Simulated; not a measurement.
**EuS (Pm-3m): from the first guess to the electronic structure**

What volume does EuS (Pm-3m) take, and is it a metal or an insulator at this level? The pressure is brought towards zero step by step, and the electronic structure follows.

Method: DFT PBE+U (U_eff = 6 eV on Eu 4f), scalar-relativistic, plane waves, PAW.

These runs use a low cutoff (300 eV) and a coarse mesh on purpose, to show what cheap settings give: their numbers aren't properties of the material.

### Step 1. Starting point

Symmetry: Pm-3m, No. 221, cubic system. Conventional cell: a = 3.650 Å, b = 3.650 Å, c = 3.650 Å, α = 90.00°, β = 90.00°, γ = 90.00°. Around Eu (site symmetry m-3m) lie 8 S at 3.16 Å. S (site symmetry m-3m) has 8 Eu at 3.16 Å as nearest neighbours.

Structure file:

```cif
data_structure
_symmetry_space_group_name_H-M 'P 1'
_symmetry_Int_Tables_number 1
_cell_length_a 3.6498
_cell_length_b 3.6498
_cell_length_c 3.6498
_cell_angle_alpha 90.000
_cell_angle_beta 90.000
_cell_angle_gamma 90.000
_cell_volume 48.62
loop_
_atom_site_label
_atom_site_type_symbol
_atom_site_fract_x
_atom_site_fract_y
_atom_site_fract_z
_atom_site_occupancy
Eu1 Eu 0.00000 0.00000 0.00000 1
S1 S 0.50000 0.50000 0.50000 1
```

Starting moments: Eu 7.00 μB.

### Step 2. A coarse mesh, to find the state of the open shells

input.yaml reads:

```yaml
crystal:
  lattice:
    - [3.64980962, 0.0, 0.0]
    - [0.0, 3.64980962, 0.0]
    - [0.0, 0.0, 3.64980962]
  atoms:
    - { symbol: Eu, position: [0.0, 0.0, 0.0], spin: 7.0 }
    - { symbol: S, position: [0.5, 0.5, 0.5] }
basis:
  ecutwfc: 300
  ecutrho_ratio: 4
kpoints:
  mp_grid: { grid: [4, 4, 4] }
hamiltonian:
  xc: pbe
  hubbard: { sites: [{ species: Eu, l: f, u_eff: 6.0 }] }
scf:
  occupations: { method: gaussian, width: 0.05 }
output:
  forces: true
  stress: true
  eigenvalues: true
  populations: true
  hubbard: { sites: [{ species: Eu, l: f }] }
magnetization:
  spin_polarized: true
```

On the command line:

```sh
$ dft run input.yaml --threads 1 --pin off --max-ram 2560MiB --backend cpu --events-out ev --progress --plain --runs-dir out
```

Log:

```text
Warning: basis.ecutwfc = 300 eV is below the records' recommended 420 eV, and the density's cutoff is lower with it unless basis.ecutrho_ratio is high enough to keep the records' density cutoff: compare with a run at a higher cutoff
Warning: basis.ecutrho_ratio = 4 (ecutrho = 1200 eV) is below the records' recommended 1680 eV
Warning: RAYON_NUM_THREADS=1 ignored (pool sized by the plan → 1); use --threads N
Eu: projections on atomic orbitals take those of the free atom [Kr 4d10] 4f7 5s2 5p6 5d0 6s2, of charge +0.00 (hamiltonian.pseudopotentials.projection_atoms); the dataset's partial waves leave at most 1.0e-3 of an orbital's norm unspanned inside its sphere
S: projections on atomic orbitals take those of the free atom [Ne] 3s2 3p4, of charge +0.00 (hamiltonian.pseudopotentials.projection_atoms); the dataset's partial waves leave at most 1.6e-7 of an orbital's norm unspanned inside its sphere
Engine: dft, x86_64-unknown-linux-gnu
Pseudopotentials: kind: paw
Pseudopotential: Eu, paw, valence charge 17, recommended cutoff 420 eV (normal), Eu.paw
Pseudopotential: S, paw, valence charge 6, recommended cutoff 420 eV (normal), S.paw
Functional definition: PBE
  parameter kappa = 0.804
  parameter beta = 0.06672455060314922
  exchange = pbe_x(kappa = kappa, mu = beta*pi^2/3)
  correlation = pbe_c(beta = beta)
Crystal: 2 atoms, lattice volume = 48.620 Å³
Basis set: ecut = 300 eV, 587 PW (Γ), exchange–correlation on 48×48×48 points (8 copies of the dense FFT grid, shifted against one another)
Bands: 22, of which v1, the nominal top of the filled ones, is band 12 counted from 1 (11 counted from 0)
Symmetry: 48 space group operations
Space group: Pm-3m (ITA 221), of the structure as read, at distance tolerance 3.6e-5 Å
Magnetic group: BNS 221.92 (UNI 1594), of the structure as read, at distance tolerance 3.6e-5 Å
k-points: 10 of 64
Non-local potential: Eu, projectors of the file, l = 0: 3, l = 1: 2, l = 2: 2, l = 3: 3
Non-local potential: S, projectors of the file, l = 0: 2, l = 1: 2, l = 2: 2
PAW form: soft (Blöchl's): semilocal exchange-correlation on the pseudo side does not see the compensation charge
PAW one-centre angular grid: Eu, 590 points (default); XC on 64 Gauss nodes
PAW one-centre angular grid: S, 110 points (default); XC on 64 Gauss nodes
Initial density: superposition of atomic densities (chi_scale 0.1, normalization cell)
Initial wavefunctions: pseudopotential atomic-orbital guess
Functional: x = pbe(κ = 0.804, μ = 0.2195149727645171), c = pbe(β = 0.06672455060314922)
SCF iter   1: F=—  HF=-9669.792193 eV  |F-HF|=—  |Δ(HF+E_count)|=         —  Δρ=5.82e-2 (↑5.82e-2 ↓3.42e-2)  dr2=1.77e0  dr2_m=5.36e-1  M=7.000 μB ∫|m|=7.080 μB  β_m=0.30  ethr=3.10e-3  ⟨swp⟩=6.6  Hψ=2111  notcnv=0  defer=4
preconditioner: auto → none  [insulator: Δε(μ)=0.271 eV  Ē_g=14.587 eV  σ=0.050 eV  W_gap=0.99  n_scr=6 (ndim 8)  ℏωp=24.4 eV  f_vac=0.000  D(μ)=0.05/eV (n_scr^D=0)  ε∞_Penn≈3.8]
SCF iter   2: F=—  HF=-9670.456588 eV  |F-HF|=—  |Δ(HF+E_count)|=   6.64e-1  Δρ=3.04e-2 (↑3.04e-2 ↓2.04e-2)  dr2=2.70e-1  dr2_m=2.12e-1  M=7.000 μB ∫|m|=7.114 μB  β_m=0.41  ethr=3.10e-3  ⟨swp⟩=2.6  Hψ=1035  notcnv=0
SCF iter   3: F=—  HF=-9671.324500 eV  |F-HF|=—  |Δ(HF+E_count)|=   8.68e-1  Δρ=1.75e-2 (↑1.75e-2 ↓8.19e-3)  dr2=7.70e-2  dr2_m=5.43e-2  M=7.000 μB ∫|m|=7.154 μB  β_m=0.55  ethr=1.18e-3  ⟨swp⟩=2.8  Hψ=894  notcnv=0
SCF iter   4: F=—  HF=-9671.834265 eV  |F-HF|=—  |Δ(HF+E_count)|=   5.10e-1  Δρ=4.05e-3 (↑4.05e-3 ↓3.07e-3)  dr2=2.33e-2  dr2_m=2.04e-3  M=7.000 μB ∫|m|=7.142 μB  β_m=0.55  ethr=3.35e-4  ⟨swp⟩=3.2  Hψ=1007  notcnv=0
SCF iter   5: F=—  HF=-9671.846244 eV  |F-HF|=—  |Δ(HF+E_count)|=   1.20e-2  Δρ=3.28e-3 (↑3.28e-3 ↓1.38e-3)  dr2=2.74e-3  dr2_m=1.98e-3  M=7.000 μB ∫|m|=7.145 μB  β_m=0.63  ethr=1.01e-4  ⟨swp⟩=3.1  Hψ=1019  notcnv=0
SCF iter   6: F=—  HF=-9671.851158 eV  |F-HF|=—  |Δ(HF+E_count)|=   4.91e-3  Δρ=1.43e-3 (↑1.43e-3 ↓3.95e-4)  dr2=8.07e-4  dr2_m=2.95e-4  M=7.000 μB ∫|m|=7.137 μB  β_m=0.69  ethr=1.19e-5  ⟨swp⟩=2.4  Hψ=764  notcnv=0
SCF iter   7: F=—  HF=-9671.852005 eV  |F-HF|=—  |Δ(HF+E_count)|=   8.47e-4  Δρ=4.88e-4 (↑4.88e-4 ↓9.26e-5)  dr2=1.10e-4  dr2_m=2.92e-5  M=7.000 μB ∫|m|=7.132 μB  β_m=0.85  ethr=3.51e-6  ⟨swp⟩=2.0  Hψ=759  notcnv=0
Initial density: handed on by an earlier stage of this run
iter 1 solved again at ethr=5.75e-7 eV; its pass at ethr=4.35e-6 eV (dr2=1.32e-4 eV) is discarded
SCF iter   1: F=—  HF=-9671.852007 eV  |F-HF|=—  |Δ(HF+E_count)|=         —  Δρ=4.63e-4 (↑4.63e-4 ↓9.44e-5)  dr2=1.02e-4  dr2_m=2.63e-5  M=7.000 μB ∫|m|=7.132 μB  ethr=5.75e-7  ⟨swp⟩=1.7  Hψ=3389  notcnv=0
iteration 1: the SCF starts in the orbital order of the open f shells that the search before it chose, by its bands or by converging an SCF in each of two, with that order's moments; no other order was found more than 0.2 meV higher (one found slightly lower counts as degenerate)
preconditioner: auto → none  [insulator: Δε(μ)=0.519 eV  Ē_g=14.275 eV  σ=0.050 eV  W_gap=1.00  n_scr=6 (ndim 8)  ℏωp=24.4 eV  f_vac=0.000  D(μ)=0.00/eV (n_scr^D=0)  ε∞_Penn≈3.9]
SCF iter   2: F=—  HF=-9671.852149 eV  |F-HF|=—  |Δ(HF+E_count)|=   1.42e-4  Δρ=5.81e-4 (↑5.81e-4 ↓1.82e-4)  dr2=3.14e-4  dr2_m=2.33e-5  M=7.000 μB ∫|m|=7.130 μB  β_m=0.30  ethr=4.42e-7  ⟨swp⟩=2.0  Hψ=806  notcnv=0
SCF iter   3: F=—  HF=-9671.852024 eV  |F-HF|=—  |Δ(HF+E_count)|=   1.25e-4  Δρ=3.15e-5 (↑3.15e-5 ↓2.58e-5)  dr2=1.25e-6  dr2_m=1.18e-7  M=7.000 μB ∫|m|=7.131 μB  β_m=0.31  ethr=4.42e-7  ⟨swp⟩=2.0  Hψ=796  notcnv=0
SCF iter   4: F=—  HF=-9671.852024 eV  |F-HF|=—  |Δ(HF+E_count)|=   2.21e-7  Δρ=2.04e-5 (↑2.04e-5 ↓1.69e-5)  dr2=5.07e-8  dr2_m=1.14e-7  M=7.000 μB ∫|m|=7.131 μB  β_m=0.65  ethr=4.35e-10  ⟨swp⟩=4.4  Hψ=2168  notcnv=0
SCF iter   5: F=-9671.852025 eV  HF=-9671.852025 eV  |F-HF|=2.31e-9  |Δ(HF+E_count)|=   2.82e-7  Δρ=2.63e-6 (↑2.08e-6 ↓2.63e-6)  dr2=1.24e-9  dr2_m=2.20e-9  M=7.000 μB ∫|m|=7.131 μB  ethr=2.21e-10  ⟨swp⟩=5.0  Hψ=1749  notcnv=0
SCF 1 converged in 5 iterations: F = -9671.852025 eV  dr2 = 1.24e-9
SCF converged after 12 iterations (7 of them in the search for the orbital order of the open f shells)
Magnetization: 7.0000 μB (15.0000 up, 8.0000 down)
Absolute magnetization: 7.1305 μB (∫|ρ↑−ρ↓|, with the PAW one-centre terms)
Spin contamination: 0.0091 ħ² per cell (⟨S²⟩ above its minimum at these occupations)
Per-site moments (μB) at R_I (Å): [(6.922523640387698, 1.303841488082442), (-0.06169462944811084, 1.303841488082442)]
Free energy (F): -9671.852025 eV
Harris-Foulkes:  -9671.852025 eV  (|F-HF|=2.31e-9)
Internal energy: -9671.852025 eV  (E = F + TS)
E sigma→0 (E₀):  -9671.852025 eV
Fermi energy:    10.692665 eV
--- Per-component energies (eV) ---
  E_band       = 4.632770
  E_kinetic    = 456.510926
  E_local      = -2044.922868  (includes V_loc(G=0)·N_el)
  E_nonlocal   = 512.956094
  E_hartree    = 814.156080
  E_xc         = -274.262849
  E_vxc        = -290.285575  (∫ρ·V_xc dr)
  E_hubbard    = 0.098635  (on-site DFT+U / exact-exchange correction)
  E_vhub       = -20.791521  (the Hubbard potential's part of the band-sum identity)
  E_paw        = -6994.641481  (= ΣΔE_a)
  E_vpaw       = -237.148168  (= ΣTr[D̂ρ^β])
  E_aug_tail   = -0.000001  (compensation charges beyond the density's cutoff)
  E_ewald      = -2141.746560
  E_smearing   = -0.000000  (= −TS)
  E_closure    = -0.000000  (closes the sum)
  Σ components = -9671.852025   (vs F -9671.852025, Δ=0.00e0)
--- Forces (eV/Å), atoms counted from 1 ---
  atom   1  Eu    -0.00000000     0.00000000    -0.00000000
  atom   2  S      0.00000000     0.00000000    -0.00000000
  max |Σ_I F_I| component: 1.54e-30 eV/Å
--- Stress (GPa, compression-positive) ---
       -0.188083       0.000000       0.000000
        0.000000      -0.188083       0.000000
        0.000000       0.000000      -0.188083
  P = ⅓ Tr σ = -0.1881 GPa (-1.881 kbar)
--- Band table (eV; the first three rows and the last of 20) ---
  k-point 0 ↑: bands = ["-29.8587", "-8.5397", "-8.5397", "-8.5397", "-1.9207", "8.2867", "8.2867", "8.2867", "8.5971", "8.5971", "8.5971", "8.7153", "9.9699", "9.9699", "9.9699", "10.9525", "10.9525", "12.6617", "15.8806", "15.8806", "15.8806", "20.8027"]
  k-point 1 ↑: bands = ["-29.8450", "-8.8216", "-8.5139", "-8.5139", "-1.5099", "7.1023", "8.4017", "8.4017", "8.5204", "8.6299", "8.6299", "8.6894", "8.7281", "9.5613", "9.5613", "11.4216", "13.0246", "14.7448", "16.1433", "16.1433", "16.1783", "18.6310"]
  k-point 2 ↑: bands = ["-29.8314", "-9.0823", "-8.4880", "-8.4880", "-1.0641", "5.8618", "8.4471", "8.5744", "8.6143", "8.6143", "8.6590", "8.7560", "8.7560", "8.9706", "8.9706", "12.0105", "15.7433", "16.2717", "16.5258", "16.6717", "16.6717", "17.0573"]
  k-point 9 ↓: bands = ["-26.6013", "-6.5607", "-6.5607", "-6.5607", "-0.6311", "6.7033", "6.7033", "6.7033", "16.7100", "16.7100", "16.7100", "18.1090", "18.1090", "18.1090", "19.3377", "19.3377", "19.3377", "19.3835", "19.4854", "19.4854", "19.4854", "19.5706"]
Occupation matrices written to <dir>
--- Löwdin populations: 2 sites ---
  site symbol       q [e]    m [muB]
     0     Eu     16.6321     7.0706
     1      S      6.3293    -0.0773
  spilling = 0.001676 (of n_electrons = 23.000000)
--- Occupation matrices: 1 shell (run DFT+U table (all-electron-ortho-atomic); ε = 1.54e-4) ---
  Eu0 f_4F: site group Oh (m-3m)
  Eu0 f_4F up     Tr n = 6.9816  λ = 0.996 0.996 0.996 0.998 0.999 0.999 0.999  [3× z3 0.33 (T1u 1.00) T1u(1.00) | xyz 1.00 (A2u 1.00) A2u(1.00) | 3× z(x2-y2) 0.33 (T2u 1.00) T2u(1.00)]
  Eu0 f_4F dn     Tr n = 0.0146  λ = 0.001 0.001 0.001 0.002 0.002 0.002 0.005  [3× z(x2-y2) 0.33 (T2u 1.00) T2u(1.00) | 3× z3 0.33 (T1u 1.00) T1u(1.00) | xyz 1.00 (A2u 1.00) A2u(1.00)]
  Tr n, λ and their labels are of the run-group-symmetrised matrices; stabiliser: 48 of 96 elements of G0×{1,Θ} (closed), max defect 4.1e-15 at τ = 3.3e-5
```

Wall time 2.8 s (1 thread of Intel Xeon 6975P-C (Granite Rapids), shared host); peak memory 0.36 GiB.

This gives: volume 24.310 Å³/atom, pressure -0.19 GPa, gap on the mesh 0.52 eV, moments in the atoms' spheres Eu 6.92; S -0.06 μB.

### Step 3. The same volume on a finer mesh

Changes to input.yaml since step 2:

```diff
@@ -12,3 +12,3 @@
 kpoints:
-  mp_grid: { grid: [4, 4, 4] }
+  mp_grid: { grid: [6, 6, 6] }
 hamiltonian:
@@ -18,2 +18,3 @@
   occupations: { method: gaussian, width: 0.05 }
+  lower_state_search: "off"
 output:
@@ -26 +27,7 @@
   spin_polarized: true
+checkpoint:
+  read: start.run
+  write: ck
+  compress: false
+  write_wavefunctions: false
+  write_every: 100000
```

start.run holds the state that an earlier run reached from these same starting moments.

On the command line:

```sh
$ dft run input.yaml --threads 1 --pin off --max-ram 2560MiB --backend cpu --events-out ev --progress --plain --runs-dir out
```

Log:

```text
Warning: basis.ecutwfc = 300 eV is below the records' recommended 420 eV, and the density's cutoff is lower with it unless basis.ecutrho_ratio is high enough to keep the records' density cutoff: compare with a run at a higher cutoff
Warning: basis.ecutrho_ratio = 4 (ecutrho = 1200 eV) is below the records' recommended 1680 eV
Warning: RAYON_NUM_THREADS=1 ignored (pool sized by the plan → 1); use --threads N
Eu: projections on atomic orbitals take those of the free atom [Kr 4d10] 4f7 5s2 5p6 5d0 6s2, of charge +0.00 (hamiltonian.pseudopotentials.projection_atoms); the dataset's partial waves leave at most 1.0e-3 of an orbital's norm unspanned inside its sphere
S: projections on atomic orbitals take those of the free atom [Ne] 3s2 3p4, of charge +0.00 (hamiltonian.pseudopotentials.projection_atoms); the dataset's partial waves leave at most 1.6e-7 of an orbital's norm unspanned inside its sphere
[... 9 set-up lines as earlier in the session ...]
Crystal: 2 atoms, lattice volume = 48.620 Å³
Basis set: ecut = 300 eV, 587 PW (Γ), exchange–correlation on 48×48×48 points (8 copies of the dense FFT grid, shifted against one another)
Bands: 19, of which v1, the nominal top of the filled ones, is band 12 counted from 1 (11 counted from 0)
[... 2 set-up lines as earlier in the session ...]
Magnetic group: BNS 221.92 (UNI 1594), of the structure as read, at distance tolerance 3.6e-5 Å
k-points: 20 of 216
[... 5 set-up lines as earlier in the session ...]
Initial density: read from a saved state, or passed on in memory by an earlier SCF of this step, an earlier step, the calling program or the single point that the run made first
Starting moments: Σ|m| = 7 μB on 1 of 2 sites; this step starts from the density that it was given
[... 2 set-up lines as earlier in the session ...]
iter 1 solved again at ethr=3.21e-6 eV; its pass at ethr=3.10e-3 eV (dr2=7.39e-4 eV) is discarded
SCF iter   1: F=—  HF=-9671.885207 eV  |F-HF|=—  |Δ(HF+E_count)|=         —  Δρ=5.47e-4 (↑5.47e-4 ↓3.43e-4)  dr2=7.49e-4  dr2_m=6.61e-6  M=7.000 μB ∫|m|=7.137 μB  β_m=0.30  ethr=3.21e-6  ⟨swp⟩=1.9  Hψ=5342  notcnv=0
preconditioner: auto → none  [insulator: Δε(μ)=0.522 eV  Ē_g=13.583 eV  σ=0.050 eV  W_gap=1.00  n_scr=6 (ndim 8)  ℏωp=24.4 eV  f_vac=0.000  D(μ)=0.00/eV (n_scr^D=0)  ε∞_Penn≈4.2]
SCF iter   2: F=—  HF=-9671.885021 eV  |F-HF|=—  |Δ(HF+E_count)|=   1.86e-4  Δρ=2.46e-4 (↑2.46e-4 ↓1.05e-4)  dr2=7.12e-5  dr2_m=3.78e-6  M=7.000 μB ∫|m|=7.136 μB  β_m=0.36  ethr=3.21e-6  ⟨swp⟩=2.0  Hψ=922  notcnv=0
SCF iter   3: F=—  HF=-9671.885023 eV  |F-HF|=—  |Δ(HF+E_count)|=   2.08e-6  Δρ=9.81e-5 (↑9.81e-5 ↓7.35e-5)  dr2=8.41e-6  dr2_m=8.06e-7  M=7.000 μB ∫|m|=7.137 μB  β_m=0.46  ethr=3.10e-7  ⟨swp⟩=2.3  Hψ=1086  notcnv=0
SCF iter   4: F=—  HF=-9671.885029 eV  |F-HF|=—  |Δ(HF+E_count)|=   6.35e-6  Δρ=4.94e-5 (↑4.94e-5 ↓3.23e-5)  dr2=1.65e-6  dr2_m=3.14e-7  M=7.000 μB ∫|m|=7.137 μB  β_m=0.51  ethr=3.66e-8  ⟨swp⟩=2.0  Hψ=953  notcnv=0
iter 5 met the thresholds in force, and the SCF goes on: an eigenvalue changes by 0.14 meV, over its tolerance of 0.06 meV (output.eigenvalues, Limitations)
SCF iter   5: F=-9671.885031 eV  HF=-9671.885031 eV  |F-HF|=3.31e-8  |Δ(HF+E_count)|=   1.61e-6  Δρ=7.36e-6 (↑7.36e-6 ↓6.73e-6)  dr2=7.24e-9  dr2_m=1.71e-8  M=7.000 μB ∫|m|=7.137 μB  β_m=0.76  ethr=4.35e-10  ⟨swp⟩=4.8  Hψ=3711  notcnv=0
SCF iter   6: F=-9671.885031 eV  HF=-9671.885031 eV  |F-HF|=1.36e-9  |Δ(HF+E_count)|=   4.57e-8  Δρ=1.82e-6 (↑1.71e-6 ↓1.82e-6)  dr2=2.73e-9  dr2_m=9.95e-10  M=7.000 μB ∫|m|=7.137 μB  ethr=3.15e-11  ⟨swp⟩=2.0  Hψ=2317  notcnv=0
SCF 1 converged in 6 iterations: F = -9671.885031 eV  dr2 = 2.73e-9
SCF converged after 6 iterations
an eigenvalue changed by more than its tolerance at an iteration that met the thresholds in force, so the SCF went on 1 time: the last check found none over its tolerance
Magnetization: 7.0000 μB (15.0000 up, 8.0000 down)
Absolute magnetization: 7.1374 μB (∫|ρ↑−ρ↓|, with the PAW one-centre terms)
Spin contamination: 0.0096 ħ² per cell (⟨S²⟩ above its minimum at these occupations)
Per-site moments (μB) at R_I (Å): [(6.923052353110803, 1.303841488082442), (-0.06524310826170329, 1.303841488082442)]
Free energy (F): -9671.885031 eV
Harris-Foulkes:  -9671.885031 eV  (|F-HF|=1.36e-9)
Internal energy: -9671.885031 eV  (E = F + TS)
E sigma→0 (E₀):  -9671.885031 eV
Fermi energy:    10.682425 eV
--- Per-component energies (eV) ---
  E_band       = 4.524017
  E_kinetic    = 456.370039
  E_local      = -2044.758456  (includes V_loc(G=0)·N_el)
  E_nonlocal   = 512.911573
  E_hartree    = 814.079493
  E_xc         = -274.233347
  E_vxc        = -290.248114  (∫ρ·V_xc dr)
  E_hubbard    = 0.101365  (on-site DFT+U / exact-exchange correction)
  E_vhub       = -20.782395  (the Hubbard potential's part of the band-sum identity)
  E_paw        = -6994.609136  (= ΣΔE_a)
  E_vpaw       = -237.129732  (= ΣTr[D̂ρ^β])
  E_aug_tail   = -0.000001  (compensation charges beyond the density's cutoff)
  E_ewald      = -2141.746560
  E_smearing   = -0.000000  (= −TS)
  E_closure    = -0.000000  (closes the sum)
  Σ components = -9671.885031   (vs F -9671.885031, Δ=0.00e0)
--- Forces (eV/Å), atoms counted from 1 ---
  atom   1  Eu    -0.00000000    -0.00000000     0.00000000
  atom   2  S      0.00000000     0.00000000    -0.00000000
  max |Σ_I F_I| component: 6.15e-30 eV/Å
--- Stress (GPa, compression-positive) ---
       -0.408156       0.000000       0.000000
       -0.000000      -0.408156      -0.000000
        0.000000       0.000000      -0.408156
  P = ⅓ Tr σ = -0.4082 GPa (-4.082 kbar)
--- Band table (eV; the first three rows and the last of 40) ---
  k-point 0 ↑: bands = ["-29.8514", "-8.5320", "-8.5320", "-8.5320", "-1.9441", "8.2856", "8.2856", "8.2856", "8.5993", "8.5993", "8.5993", "8.7189", "9.9553", "9.9553", "9.9553", "10.9496", "10.9496", "12.6496", "15.8852"]
  k-point 1 ↑: bands = ["-29.8441", "-8.6763", "-8.5190", "-8.5190", "-1.7413", "7.7638", "8.3389", "8.3389", "8.5625", "8.6169", "8.6169", "8.7055", "8.9648", "9.7585", "9.7585", "11.1752", "12.0888", "13.8350", "15.9931"]
  k-point 2 ↑: bands = ["-29.8301", "-8.9475", "-8.4932", "-8.4932", "-1.3166", "6.4470", "8.4885", "8.4941", "8.4941", "8.6397", "8.6554", "8.6554", "8.6805", "9.3125", "9.3125", "11.6929", "14.1262", "15.4951", "16.3508"]
  k-point 19 ↓: bands = ["-26.5937", "-6.5525", "-6.5525", "-6.5525", "-0.6622", "6.6871", "6.6871", "6.6871", "16.7059", "16.7059", "16.7059", "18.1020", "18.1020", "18.1020", "19.3405", "19.3405", "19.3405", "19.3860", "19.4883"]
Occupation matrices written to <dir>
--- Löwdin populations: 2 sites ---
  site symbol       q [e]    m [muB]
     0     Eu     16.6466     7.0756
     1      S      6.3159    -0.0819
  spilling = 0.001632 (of n_electrons = 23.000000)
--- Occupation matrices: 1 shell (run DFT+U table (all-electron-ortho-atomic); ε = 6.50e-5) ---
  Eu0 f_4F: site group Oh (m-3m)
  Eu0 f_4F up     Tr n = 6.9806  λ = 0.996 0.996 0.996 0.998 0.999 0.999 0.999  [3× z3 0.33 (T1u 1.00) T1u(1.00) | xyz 1.00 (A2u 1.00) A2u(1.00) | 3× z(x2-y2) 0.33 (T2u 1.00) T2u(1.00)]
  Eu0 f_4F dn     Tr n = 0.0145  λ = 0.001 0.001 0.001 0.002 0.002 0.002 0.005  [3× z(x2-y2) 0.33 (T2u 1.00) T2u(1.00) | 3× z3 0.33 (T1u 1.00) T1u(1.00) | xyz 1.00 (A2u 1.00) A2u(1.00)]
  Tr n, λ and their labels are of the run-group-symmetrised matrices; stabiliser: 48 of 96 elements of G0×{1,Θ} (closed), max defect 4.2e-15 at τ = 1.4e-5
```

Run time: 1.9 s. Hardware: 1 thread of Intel Xeon 6975P-C (Granite Rapids), shared host; peak memory 0.34 GiB.

This gives: volume 24.310 Å³/atom, pressure -0.41 GPa, gap on the mesh 0.54 eV, moments in the atoms' spheres Eu 6.92; S -0.07 μB.

(Continued in part 2 of 3.)
